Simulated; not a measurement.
Write a Python script for the program's Python interface that makes energies of removing a hydrogen of CH7BGeOSi, SMILES CB1O[SiH]1[GeH3]. Level of theory (for the species named): r2scan0, 6-31G* basis, multiplicity 1.

```xyz
12

C    -1.9230   -1.2159    0.5782
B    -0.6918   -0.4632    1.1623
O     0.7097   -0.5197    1.4703
Si    0.7081    0.9744    0.7179
Ge    1.5873    0.7966   -1.3978
H    -1.7463   -1.5241   -0.4566
H    -2.7813   -0.4418    0.5251
H    -2.2177   -2.0076    1.2081
H     1.0339    2.0376    1.7060
H     3.0622    0.3476   -1.2208
H     0.7855   -0.2335   -2.1971
H     1.5502    2.1944   -2.0618
```

`bde_ch7bgeosi.py`
```python
"""Cost of removing each kind of hydrogen from CH7BGeOSi, fragments frozen."""

import dft as az
from ase import Atoms


def total_energy(molecule, charge=0, unpaired=0):
    calc = (
        molecule.calculation()
        .basis(gaussian="6-31G*")
        .functional("r2scan0")
    )
    if charge:
        calc = calc.charge(charge)
    if unpaired:
        calc = calc.spin("collinear", total=unpaired)
    report = calc.run().report
    if report["published_state_doubts"]:
        print("  doubts:", report["published_state_doubts"])
    return report["free_energy_ev"]

def without(molecule, index):
    rest = az.Crystal.molecule()
    for i, site in enumerate(molecule.cartesian_sites):
        if i != index:
            rest = rest.atom(site.symbol, site.position_ang)
    return rest

atoms = Atoms(["C", "B", "O", "Si", "Ge", "H", "H", "H", "H", "H", "H", "H"], positions=[
    (-1.923, -1.2159, 0.5782),
    (-0.6918, -0.4632, 1.1623),
    (0.7097, -0.5197, 1.4703),
    (0.7081, 0.9744, 0.7179),
    (1.5873, 0.7966, -1.3978),
    (-1.7463, -1.5241, -0.4566),
    (-2.7813, -0.4418, 0.5251),
    (-2.2177, -2.0076, 1.2081),
    (1.0339, 2.0376, 1.706),
    (3.0622, 0.3476, -1.2208),
    (0.7855, -0.2335, -2.1971),
    (1.5502, 2.1944, -2.0618),
])
geometry = az.Crystal.molecule_from_ase(atoms)

whole = total_energy(geometry, 0)
hydrogen = total_energy(az.Crystal.molecule().atom("H", (0, 0, 0)), 0, 1)
print(f"E(molecule) = {whole:.5f} eV, E(H) = {hydrogen:.5f} eV")
for index in [7, 8, 11]:
    radical = total_energy(without(geometry, index), 0, 1)
    print(f"H{index}: homolysis {(radical + hydrogen - whole):.3f} eV")
```

```console
$ python bde_ch7bgeosi.py
E(molecule) = -68257.42696 eV, E(H) = -13.55743 eV
H7: homolysis 4.436 eV
H8: homolysis 3.644 eV
H11: homolysis 3.604 eV
```

Total energies depend on the basis set; only differences at equal settings carry meaning. The geometry is a force-field or estimated start, not a minimum of this method, and the basis set is short of its limit. All parts are taken at fixed geometry, without zero-point energy. It ran for 2 min on 1 thread of Arm Neoverse V1, on a shared host, peak memory 0.5 GiB.
